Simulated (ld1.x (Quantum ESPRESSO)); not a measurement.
**Scandium: generating and testing a TM potential**

Do these settings give a usable potential? It is generated, then checked for transferability, scattering, ghosts and hardness.

Method: ld1.x (Quantum ESPRESSO) 7.5, PW91, fully relativistic.

### Step 1. The design

The settings as typed:

* element: scandium (Sc, Z = 21)
* type: norm-conserving Troullier–Martins (Kleinman–Bylander form)
* frozen core: [Ne] 3s2
* valence charge: 9
* reference configuration: 3p6 3d1 4s1.5 4p0.5
* partial waves: 4s (bound): rc 2.95 bohr; 3p (bound): rc 1.75 bohr; 3d (bound): rc 1.40 bohr
* occupied shells without a wave: 4p
* local potential: all-electron potential smoothed inside 1.10 bohr (lloc = -2)
* core correction: a·sin(br)/r model core inside 0.95 bohr

### Step 2. Generation

Sc.in reads:

```
 &input
   title='Sc', zed=21., rel=2, dft='PW91', iswitch=3,
   config='[Ar] 3d1 4s1.5 4p0.5', rel_dist='average',
   nld=5, rlderiv=3.20, eminld=-5.0, emaxld=5.0, deld=0.02
 /
 &inputp
   pseudotype=2, tm=.true., lloc=-2, rcloc=1.10,
   nlcc=.true., rcore=0.95,
   file_pseudopw='Sc.UPF', file_wfcaegen='ae.wfc', file_wfcncgen='nc.wfc', file_beta='beta', file_chi='chi'
 /
3
4S  1  0   1.50   0.00  2.95  2.95  0.0
3P  2  1   6.00   0.00  1.75  1.75  0.0
3D  3  2   1.00   0.00  1.40  1.40  0.0
 &test
   configts(1)='3p6 3d1 4s1.5 4p0.5'
 /
```

Command:

```bash
ld1.x < Sc.in > Sc.out
```

Output in Sc.out (without the banner and most projector matrices):

```text
     Program LD1 v.7.5
     --------------------------- All-electron run ----------------------------

     Sc
     dirac relativistic calculation

     atomic number is 21.00
     dft =PW91   lsd =0 sic =0 latt =0  beta=0.20 tr2=1.0E-14
     Exchange-correlation= PW91
                           (   1   4   2   2   0   0   0)
     mesh =1173 r(mesh) = 100.03074 a.u. xmin = -7.00 dx = 0.01250
     1 Ry =  13.60569312 eV, c = 137.03599908

     n l j   nl                  e(Ry)          e(Ha)          e(eV)
     Spin orbit split results
     1 0 0.5 1S 1( 2.00)      -323.2888      -161.6444     -4398.5685
     2 0 0.5 2S 1( 2.00)       -34.9135       -17.4567      -475.0221
     2 1 0.5 2P 1( 2.00)       -28.8262       -14.4131      -392.2005
     2 1 1.5 2P 1( 4.00)       -28.4847       -14.2423      -387.5536
     3 0 0.5 3S 1( 2.00)        -4.0944        -2.0472       -55.7069
     3 1 0.5 3P 1( 2.00)        -2.5478        -1.2739       -34.6650
     3 1 1.5 3P 1( 4.00)        -2.5102        -1.2551       -34.1529
     3 2 1.5 3D 1( 0.40)        -0.2862        -0.1431        -3.8942
     3 2 2.5 3D 1( 0.60)        -0.2839        -0.1420        -3.8631
     4 0 0.5 4S 1( 1.50)        -0.3368        -0.1684        -4.5823
     4 1 0.5 4P 1( 0.17)        -0.1327        -0.0663        -1.8053
     4 1 1.5 4P 1( 0.33)        -0.1309        -0.0655        -1.7815
     Averaged results
     1 0     1S 1( 2.00)      -323.2888      -161.6444     -4398.5685
     2 0     2S 1( 2.00)       -34.9135       -17.4567      -475.0221
     2 1     2P 1( 6.00)       -28.5985       -14.2993      -389.1025
     3 0     3S 1( 2.00)        -4.0944        -2.0472       -55.7069
     3 1     3P 1( 6.00)        -2.5227        -1.2614       -34.3236
     3 2     3D 1( 1.00)        -0.2848        -0.1424        -3.8755
     4 0     4S 1( 1.50)        -0.3368        -0.1684        -4.5823
     4 1     4P 1( 0.50)        -0.1315        -0.0658        -1.7894

     final scf error:  9.5E-15 reached in  32 iterations

     Etot =   -1528.510925 Ry,    -764.255463 Ha,  -20796.450586 eV

     Ekin =    1541.905560 Ry,     770.952780 Ha,   20978.693878 eV
     Encl =   -3631.533493 Ry,   -1815.766746 Ha,  -49409.530265 eV
     Eh   =     639.359701 Ry,     319.679850 Ha,    8698.931880 eV
     Exc  =     -78.242694 Ry,     -39.121347 Ha,   -1064.546079 eV

     normalization and overlap integrals

     s(1S/1S) =  1.000000  <r> =   0.0730  <r2> =    0.0072  r(max) =   0.0476
     s(2S/2S) =  1.000000  <r> =   0.3434  <r2> =    0.1396  r(max) =   0.2845
     s(2P/2P) =  1.000000  <r> =   0.3059  <r2> =    0.1157  r(max) =   0.2300
     s(2P/2P) =  1.000000  <r> =   0.3085  <r2> =    0.1176  r(max) =   0.2329
     s(3S/3S) =  1.000000  <r> =   1.0746  <r2> =    1.3326  r(max) =   0.9213
     s(3P/3P) =  1.000000  <r> =   1.1623  <r2> =    1.5933  r(max) =   0.9685
     s(3P/3P) =  1.000000  <r> =   1.1703  <r2> =    1.6153  r(max) =   0.9685
     s(3D/3D) =  1.000000  <r> =   1.8193  <r2> =    4.5196  r(max) =   1.0974
     s(3D/3D) =  1.000000  <r> =   1.8255  <r2> =    4.5521  r(max) =   1.0974
     s(4S/4S) =  1.000000  <r> =   3.6717  <r2> =   15.4999  r(max) =   3.0971
     s(4P/4P) =  1.000000  <r> =   4.9706  <r2> =   29.0357  r(max) =   3.9768
     s(4P/4P) =  1.000000  <r> =   5.0032  <r2> =   29.4157  r(max) =   3.9768

     ------------------------ End of All-electron run ------------------------

     --------------------- Generating NC pseudopotential ---------------------

      Generating local potential from pseudized AE potential:
      Matching radius rcloc =   1.1000
      Enforcing V''(0)=0 (lloc=-2)

      Local pseudo, rcloc= 1.111 Estimated cut-off energy=    24.89 Ry

      Computing core charge for nlcc:

       r > 0.96 : true rho core
       r < 0.96 : rho core = a sin(br)/r    a=   3.24  b=   2.34

      Integrated core pseudo-charge :   2.96

     Fully relativistic calculation: |psi|^2

     Wfc 4S LC norm =  0.99997958 SC norm =  0.00001864 missing  0.00000177

     Wfc 3P LC norm =  0.99983568 SC norm =  0.00016431 missing  0.00000001

     Wfc 3P LC norm =  0.99983746 SC norm =  0.00016251 missing  0.00000002

     Wfc 3D LC norm =  0.99992126 SC norm =  0.00007873 missing  0.00000001

     Wfc 3D LC norm =  0.99992165 SC norm =  0.00007713 missing  0.00000121

      Wfc   4S  rcut= 2.946  Using Troullier-Martins method

      Wfc   3P  rcut= 1.743  Using Troullier-Martins method

      Wfc   3P  rcut= 1.743  Using Troullier-Martins method

      Wfc   3D  rcut= 1.392  Using Troullier-Martins method

      Wfc   3D  rcut= 1.392  Using Troullier-Martins method

     ------------------- End of pseudopotential generation -------------------

     [... the all-electron block is printed once more ...]


     Computing logarithmic derivative in   3.19551
     Computing logarithmic derivative in   3.19551
     Computing the partial wave expansion
     R is outside the sphere for l=    0 j= 0.50
     R is outside the sphere for l=    1 j= 0.50
     R is outside the sphere for l=    1 j= 1.50
     R is outside the sphere for l=    2 j= 1.50
     R is outside the sphere for l=    2 j= 2.50

     ---------------------- Testing the pseudopotential ----------------------

     Sc
     dirac relativistic calculation

     atomic number is 21.00   valence charge is  9.00
     dft =PW91   lsd =0 sic =0 latt =0  beta=0.20 tr2=1.0E-14
     mesh =1173 r(mesh) = 100.03074 xmin = -7.00 dx = 0.01250

     n l  j  nl             e AE (Ry)       e PS (Ry)    De AE-PS (Ry)
     2 1 0.5 3P   1( 2.00)       -2.54783       -2.54783        0.00000
     2 1 1.5 3P   1( 4.00)       -2.51019       -2.51020        0.00001
     3 2 1.5 3D   1( 0.40)       -0.28622       -0.28618       -0.00003
     3 2 2.5 3D   1( 0.60)       -0.28393       -0.28394        0.00001
     1 0 0.5 4S   1( 1.50)       -0.33680       -0.33680        0.00000
     3 1 0.5 4P   1( 0.17)       -0.13269       -0.13316        0.00047
     3 1 1.5 4P   1( 0.33)       -0.13094       -0.13143        0.00049

     eps = 6.4E-15  iter = 11

     Etot =   -1528.510925 Ry,    -764.255463 Ha,  -20796.450586 eV
     Etotps =   -61.562170 Ry,     -30.781085 Ha,    -837.595993 eV

     Ekin =      31.087420 Ry,      15.543710 Ha,     422.965894 eV
     Encl =    -125.611887 Ry,     -62.805944 Ha,   -1709.036787 eV
     Ehrt =      44.723744 Ry,      22.361872 Ha,     608.497542 eV
     Ecxc =     -12.925679 Ry,      -6.462840 Ha,    -175.862823 eV
     (Ecc =      -2.559900 Ry,      -1.279950 Ha,     -34.829214 eV)
     Epseu=       1.164232 Ry,       0.582116 Ha,      15.840181 eV

     ---------------------- End of pseudopotential test ----------------------
```

Wall time 2.2 s (1 thread, shared host). This counts the later configuration tests of the new file too.

### Step 3. Transferability test

Sc.test.in reads:

```
 &input
   title='Sc', zed=21., rel=2, dft='PW91', iswitch=2,
   config='[Ar] 3d1 4s1.5 4p0.5', rel_dist='average'
 /
 &test
   file_pseudo='Sc.UPF', nconf=8,
   configts(1)='3p6 3d1 4s1.5 4p0.5',
   configts(2)='3p6 3d1 4s2 4p0',
   configts(3)='3p6 3d1 4s1 4p0',
   configts(4)='3p6 3d1 4s0 4p0',
   configts(5)='3p6 3d1 4s1.5 4p0',
   configts(6)='3p6 3d0 4s2 4p1',
   configts(7)='3p6 3d2 4s1 4p0',
   configts(8)='3p5 3d1 4s2 4p0'
 /
```

Command:

```bash
ld1.x < Sc.test.in > Sc.test.out
```

Sc.test.out, the pseudopotential blocks:

```text
     ---------------------- Testing the pseudopotential ----------------------

     Sc
     dirac relativistic calculation

     atomic number is 21.00   valence charge is  9.00
     dft =PW91   lsd =0 sic =0 latt =0  beta=0.20 tr2=1.0E-14
     mesh =1173 r(mesh) = 100.03074 xmin = -7.00 dx = 0.01250

     n l  j  nl             e AE (Ry)       e PS (Ry)    De AE-PS (Ry)
     2 1 0.5 3P   1( 2.00)       -2.54783       -2.54783        0.00000
     2 1 1.5 3P   1( 4.00)       -2.51019       -2.51020        0.00001
     3 2 1.5 3D   1( 0.40)       -0.28622       -0.28618       -0.00003
     3 2 2.5 3D   1( 0.60)       -0.28393       -0.28394        0.00001
     1 0 0.5 4S   1( 1.50)       -0.33680       -0.33680        0.00000
     3 1 0.5 4P   1( 0.17)       -0.13269       -0.13316        0.00047
     3 1 1.5 4P   1( 0.33)       -0.13094       -0.13143        0.00049

     eps = 6.5E-15  iter = 11

     Etot =   -1528.510925 Ry,    -764.255463 Ha,  -20796.450586 eV
     Etotps =   -61.562170 Ry,     -30.781085 Ha,    -837.595993 eV

     Ekin =      31.087420 Ry,      15.543710 Ha,     422.965895 eV
     Encl =    -125.611887 Ry,     -62.805944 Ha,   -1709.036788 eV
     Ehrt =      44.723744 Ry,      22.361872 Ha,     608.497543 eV
     Ecxc =     -12.925679 Ry,      -6.462840 Ha,    -175.862823 eV
     (Ecc =      -2.559900 Ry,      -1.279950 Ha,     -34.829214 eV)
     Epseu=       1.164232 Ry,       0.582116 Ha,      15.840181 eV

     ---------------------- End of pseudopotential test ----------------------

     ---------------------- Testing the pseudopotential ----------------------

     Sc
     [...]
     n l  j  nl             e AE (Ry)       e PS (Ry)    De AE-PS (Ry)
     2 1 0.5 3P   1( 2.00)       -2.49938       -2.50363        0.00425
     2 1 1.5 3P   1( 4.00)       -2.46175       -2.46597        0.00421
     3 2 1.5 3D   1( 0.40)       -0.24331       -0.24574        0.00243
     3 2 2.5 3D   1( 0.60)       -0.24108       -0.24353        0.00246
     1 0 0.5 4S   1( 2.00)       -0.31004       -0.31025        0.00022
     3 1 0.5 4P   1( 0.00)       -0.11135       -0.11284        0.00149
     3 1 1.5 4P   1( 0.00)       -0.10971       -0.11125        0.00154

     eps = 9.0E-15  iter =  9

     Etot =   -1528.612157 Ry,    -764.306079 Ha,  -20797.827918 eV
     Etotps =   -61.663061 Ry,     -30.831531 Ha,    -838.968689 eV
     dEtot_ae =      -0.101232 Ry
     dEtot_ps =      -0.100891 Ry,   Delta E=      -0.000341 Ry

     [...]
     ---------------------- End of pseudopotential test ----------------------

     ---------------------- Testing the pseudopotential ----------------------

     Sc
     [...]
     n l  j  nl             e AE (Ry)       e PS (Ry)    De AE-PS (Ry)
     2 1 0.5 3P   1( 2.00)       -3.01496       -3.01650        0.00154
     2 1 1.5 3P   1( 4.00)       -2.97732       -2.97888        0.00156
     3 2 1.5 3D   1( 0.40)       -0.73929       -0.74216        0.00288
     3 2 2.5 3D   1( 0.60)       -0.73685       -0.73978        0.00293
     1 0 0.5 4S   1( 1.00)       -0.71741       -0.72753        0.01012  !
     3 1 0.5 4P   1( 0.00)       -0.46893       -0.48098        0.01204  !
     3 1 1.5 4P   1( 0.00)       -0.46612       -0.47823        0.01211  !

     eps = 8.6E-15  iter =  9

     Etot =   -1528.102356 Ry,    -764.051178 Ha,  -20790.891713 eV
     Etotps =   -61.148647 Ry,     -30.574323 Ha,    -831.969726 eV
     dEtot_ae =       0.408570 Ry
     dEtot_ps =       0.413523 Ry,   Delta E=      -0.004953 Ry

     [...]
     ---------------------- End of pseudopotential test ----------------------

     ---------------------- Testing the pseudopotential ----------------------

     Sc
     [...]
     n l  j  nl             e AE (Ry)       e PS (Ry)    De AE-PS (Ry)
     2 1 0.5 3P   1( 2.00)       -3.62935       -3.62034       -0.00900  !
     2 1 1.5 3P   1( 4.00)       -3.59151       -3.58267       -0.00885  !
     3 2 1.5 3D   1( 0.40)       -1.32547       -1.32133       -0.00415
     3 2 2.5 3D   1( 0.60)       -1.32282       -1.31875       -0.00407
     1 0 0.5 4S   1( 0.00)       -1.18346       -1.18713        0.00367
     3 1 0.5 4P   1( 0.00)       -0.88593       -0.89595        0.01002  !
     3 1 1.5 4P   1( 0.00)       -0.88177       -0.89210        0.01033  !

     eps = 4.4E-16  iter =  9

     Etot =   -1527.162707 Ry,    -763.581353 Ha,  -20778.107139 eV
     Etotps =   -60.195016 Ry,     -30.097508 Ha,    -818.994915 eV
     dEtot_ae =       1.348219 Ry
     dEtot_ps =       1.367154 Ry,   Delta E=      -0.018935 Ry

     [...]
     ---------------------- End of pseudopotential test ----------------------

     ---------------------- Testing the pseudopotential ----------------------

     Sc
     [...]
     n l  j  nl             e AE (Ry)       e PS (Ry)    De AE-PS (Ry)
     2 1 0.5 3P   1( 2.00)       -2.74378       -2.74721        0.00343
     2 1 1.5 3P   1( 4.00)       -2.70616       -2.70958        0.00341
     3 2 1.5 3D   1( 0.40)       -0.47931       -0.48225        0.00294
     3 2 2.5 3D   1( 0.60)       -0.47698       -0.47996        0.00298
     1 0 0.5 4S   1( 1.50)       -0.50785       -0.51218        0.00432
     3 1 0.5 4P   1( 0.00)       -0.28328       -0.28891        0.00562  !
     3 1 1.5 4P   1( 0.00)       -0.28105       -0.28672        0.00567  !

     eps = 3.3E-15  iter =  9

     Etot =   -1528.408287 Ry,    -764.204143 Ha,  -20795.054120 eV
     Etotps =   -61.458112 Ry,     -30.729056 Ha,    -836.180206 eV
     dEtot_ae =       0.102638 Ry
     dEtot_ps =       0.104058 Ry,   Delta E=      -0.001420 Ry

     [...]
     ---------------------- End of pseudopotential test ----------------------

     ---------------------- Testing the pseudopotential ----------------------

     Sc
     [...]
     n l  j  nl             e AE (Ry)       e PS (Ry)    De AE-PS (Ry)
     2 1 0.5 3P   1( 2.00)       -2.93060       -2.94982        0.01921  !
     2 1 1.5 3P   1( 4.00)       -2.89132       -2.91041        0.01909  !
     3 2 1.5 3D   1( 0.00)       -0.58858       -0.60038        0.01180  !
     3 2 2.5 3D   1( 0.00)       -0.58563       -0.59746        0.01182  !
     1 0 0.5 4S   1( 2.00)       -0.43282       -0.42539       -0.00743  !
     3 1 0.5 4P   1( 0.33)       -0.18855       -0.18806       -0.00049
     3 1 1.5 4P   1( 0.67)       -0.18600       -0.18555       -0.00045

     eps = 2.9E-15  iter = 12

     Etot =   -1528.354634 Ry,    -764.177317 Ha,  -20794.324135 eV
     Etotps =   -61.399083 Ry,     -30.699541 Ha,    -835.377081 eV
     dEtot_ae =       0.156291 Ry
     dEtot_ps =       0.163087 Ry,   Delta E=      -0.006796 Ry

     [...]
     ---------------------- End of pseudopotential test ----------------------

     ---------------------- Testing the pseudopotential ----------------------

     Sc
     [...]
     n l  j  nl             e AE (Ry)       e PS (Ry)    De AE-PS (Ry)
     2 1 0.5 3P   1( 2.00)       -2.29641       -2.29317       -0.00323
     2 1 1.5 3P   1( 4.00)       -2.25965       -2.25649       -0.00316
     3 2 1.5 3D   1( 0.80)       -0.10433       -0.10543        0.00110
     3 2 2.5 3D   1( 1.20)       -0.10263       -0.10379        0.00116
     1 0 0.5 4S   1( 1.00)       -0.26355       -0.27015        0.00660  !
     3 1 0.5 4P   1( 0.00)       -0.08972       -0.09355        0.00383
     3 1 1.5 4P   1( 0.00)       -0.08851       -0.09233        0.00382

     eps = 9.1E-15  iter = 14

     Etot =   -1528.490781 Ry,    -764.245391 Ha,  -20796.176511 eV
     Etotps =   -61.539041 Ry,     -30.769521 Ha,    -837.281309 eV
     dEtot_ae =       0.020144 Ry
     dEtot_ps =       0.023129 Ry,   Delta E=      -0.002985 Ry

     [...]
     ---------------------- End of pseudopotential test ----------------------

     ---------------------- Testing the pseudopotential ----------------------

     Sc
     [...]
     n l  j  nl             e AE (Ry)       e PS (Ry)    De AE-PS (Ry)
     2 1 0.5 3P   1( 1.67)       -3.50408       -3.53477        0.03068  !
     2 1 1.5 3P   1( 3.33)       -3.46406       -3.49453        0.03048  !
     3 2 1.5 3D   1( 0.40)       -1.13254       -1.15618        0.02365  !
     3 2 2.5 3D   1( 0.60)       -1.12934       -1.15300        0.02365  !
     1 0 0.5 4S   1( 2.00)       -0.85120       -0.84568       -0.00552  !
     3 1 0.5 4P   1( 0.00)       -0.56257       -0.57090        0.00832  !
     3 1 1.5 4P   1( 0.00)       -0.55884       -0.56728        0.00844  !

     eps = 2.4E-15  iter = 12

     Etot =   -1525.654886 Ry,    -762.827443 Ha,  -20757.592192 eV
     Etotps =   -58.688435 Ry,     -29.344218 Ha,    -798.496843 eV
     dEtot_ae =       2.856039 Ry
     dEtot_ps =       2.873735 Ry,   Delta E=      -0.017695 Ry

     [...]
     ---------------------- End of pseudopotential test ----------------------
```

Energies count from the reference configuration 3p6 3d1 4s1.5 4p0.5; the error is all-electron less pseudo.

```csv
valence configuration,charge,ΔE all-electron (eV),error AE − PS (meV)
3p6 3d1 4s2 4p0,0,-1.377,-4.6
3p6 3d1 4s1 4p0,+1,5.559,-67
3p6 3d1 4s0 4p0,+2,18.343,-258
3p6 3d1 4s1.5 4p0,+0.5,1.396,-19
3p6 3d0 4s2 4p1,0,2.126,-92
3p6 3d2 4s1 4p0,0,0.274,-41
3p5 3d1 4s2 4p0,+1,38.858,-241
```

### Step 4. Scattering by logarithmic derivatives

Taken from the files of the generation run. The phase is arctan(r·u′/u) with u = r·R, unwrapped, with energies in Ry. A pole is an energy at which the radial function vanishes at the test radius. The pseudo phase is shifted by a multiple of π to meet the all-electron one at the reference energy. Levels narrower than the energy grid can be missing from the poles. n/a: a narrow level or a reset projector energy made the automatic matching unsafe. The last column is the largest difference on the grid between −1 and +1 Ry.

| channel | radius (bohr) | reference (Ry) | poles AE | poles PS | window around the reference with phases within 0.05 rad (Ry) | largest difference near zero (rad) |
| --- | --- | --- | --- | --- | --- | --- |
| s | 3.20 | -0.34 | 1.07 | 0.97, 4.33 | n/a | n/a |
| p1/2 | 3.20 | -2.55 | -2.53, 1.76 | -2.53, 1.74 | below 3.7 | 0.013 |
| p3/2 | 3.20 | -2.51 | -2.49, 1.78 | -2.49, 1.76 | below 3.7 | 0.014 |
| d3/2 | 3.20 | -0.29 | -0.12, 2.96 | -0.12, 2.99 | below 4.7 | 0.010 |
| d5/2 | 3.20 | -0.28 | -0.12, 2.96 | -0.12, 2.99 | below 4.7 | 0.010 |

Phases (rad) along the scan:

| E (Ry) | s AE | s PS | p1/2 AE | p1/2 PS |
| --- | --- | --- | --- | --- |
| -5.00 | 1.418 | 1.418 | 1.423 | 1.423 |
| -4.48 | 1.406 | -1.730 | 1.413 | 1.413 |
| -3.96 | -1.732 | -1.744 | 1.401 | 1.401 |
| -3.44 | -1.757 | -1.760 | 1.385 | 1.385 |
| -2.92 | -1.780 | -1.782 | 1.356 | 1.356 |
| -2.40 | -1.810 | -1.812 | -1.746 | -1.746 |
| -1.88 | -1.858 | -1.860 | -1.812 | -1.812 |
| -1.36 | -1.946 | -1.949 | -1.870 | -1.870 |
| -0.84 | -2.179 | -2.182 | -1.974 | -1.974 |
| -0.32 | -3.309 | -3.309 | -2.252 | -2.254 |
| 0.20 | -4.403 | -4.410 | -3.449 | -3.462 |
| 0.72 | -4.638 | -4.651 | -4.385 | -4.390 |
| 1.24 | -4.741 | -4.769 | -4.610 | -4.613 |
| 1.76 | -4.818 | -4.884 | -4.712 | -4.715 |
| 2.28 | -4.905 | -5.154 | -4.784 | -4.788 |
| 2.80 | -5.059 | -7.019 | -4.858 | -4.865 |
| 3.32 | -5.568 | -7.660 | -4.971 | -4.987 |
| 3.84 | -7.092 | -7.790 | -5.266 | -5.335 |
| 4.36 | -7.559 | -7.857 | -6.649 | -6.860 |
| 4.88 | -7.697 | -7.911 | -7.485 | -7.528 |

### Step 5. Plane-wave convergence, by spherical Bessel functions

A separate test, outside the generator: the pseudo-atom's Hamiltonian at the reference potential is diagonalised in spherical Bessel functions j_l(qr) that vanish at 20 bohr, with q² up to the cutoff.

All-electron valence levels (Ry): 4s -0.3368, 3p1/2 -2.5478, 4p1/2 -0.1327, 3p3/2 -2.5102, 4p3/2 -0.1309, 3d3/2 -0.2862, 3d5/2 -0.2839. The lowest levels of each channel (Ry) by cutoff; the last column sums, over occupied levels, occupation times the distance from the level at 400 Ry. A positive value at high cutoff is not a bound level.

| cutoff (Ry) | s #1 | s #2 | p1/2 #1 | p1/2 #2 | p3/2 #1 | p3/2 #2 | d3/2 #1 | d5/2 #1 | f #1 | Σ f·Δε (mRy) |
| --- | --- | --- | --- | --- | --- | --- | --- | --- | --- | --- |
| 8 | -2.6043 | -0.3354 | -1.6789 | -0.0848 | -1.6688 | -0.0844 | 0.0005 | 0.0005 | 0.0856 | 5414.8 |
| 12 | -3.8546 | -0.3366 | -2.1270 | -0.1075 | -2.1076 | -0.1068 | -0.0073 | -0.0073 | 0.0856 | 2742.5 |
| 18 | -4.4965 | -0.3368 | -2.4288 | -0.1248 | -2.3987 | -0.1235 | -0.0236 | -0.0236 | 0.0856 | 949.3 |
| 25 | -4.6499 | -0.3368 | -2.5275 | -0.1314 | -2.4917 | -0.1298 | -0.0463 | -0.0462 | 0.0856 | 354.0 |
| 35 | -4.7027 | -0.3368 | -2.5469 | -0.1330 | -2.5094 | -0.1313 | -0.1061 | -0.1056 | 0.0856 | 184.3 |
| 45 | -4.7063 | -0.3368 | -2.5476 | -0.1331 | -2.5099 | -0.1314 | -0.1740 | -0.1730 | 0.0856 | 113.1 |
| 55 | -4.7065 | -0.3368 | -2.5476 | -0.1331 | -2.5100 | -0.1314 | -0.2347 | -0.2331 | 0.0856 | 52.4 |
| 70 | -4.7070 | -0.3368 | -2.5478 | -0.1331 | -2.5101 | -0.1314 | -0.2740 | -0.2720 | 0.0856 | 12.4 |
| 80 | -4.7072 | -0.3368 | -2.5478 | -0.1331 | -2.5102 | -0.1314 | -0.2816 | -0.2794 | 0.0856 | 4.6 |
| 90 | -4.7073 | -0.3368 | -2.5478 | -0.1331 | -2.5102 | -0.1314 | -0.2853 | -0.2831 | 0.0856 | 0.9 |
| 110 | -4.7074 | -0.3368 | -2.5478 | -0.1331 | -2.5102 | -0.1314 | -0.2861 | -0.2839 | 0.0856 | 0.1 |
| 400 | -4.7074 | -0.3368 | -2.5478 | -0.1331 | -2.5102 | -0.1314 | -0.2862 | -0.2839 | 0.0856 | 0.0 |

The sum stays within 10 mRy from 80 Ry and within 1 mRy from 90 Ry. The sum leaves out empty levels, which can need more. Ghost test: ghost state, bound below the all-electron valence or empty levels of the same l: s at -64.0 eV.

### Step 6. Outcome

| quantity | value |
| --- | --- |
| cutoffs for 10 and 1 mRy, occupied levels | 80 Ry and 90 Ry |
| bound ghosts | s at -64.05 eV |
| largest test error (AE − PS) | -258 meV, for 3p6 3d1 4s0 4p0 |
| largest phase difference near zero energy, channels read | 0.014 rad |

**Reading.** A bound ghost (s) makes it unfit for use: electrons can fall into a state that the atom doesn't have. By total energies transferability is poor: the largest error is 258 meV on 18.3 eV, for 3p6 3d1 4s0 4p0. The potential is hard: the looser tolerance needs 80 Ry. The slowest occupied level is 3d: taken alone it needs 90 Ry to come within 1 mRy, against 35 Ry for 3p. Near zero energy the phases of the channels with partial waves that could be evaluated agree within 0.014 rad. All of this concerns the isolated atom, not yet a solid.
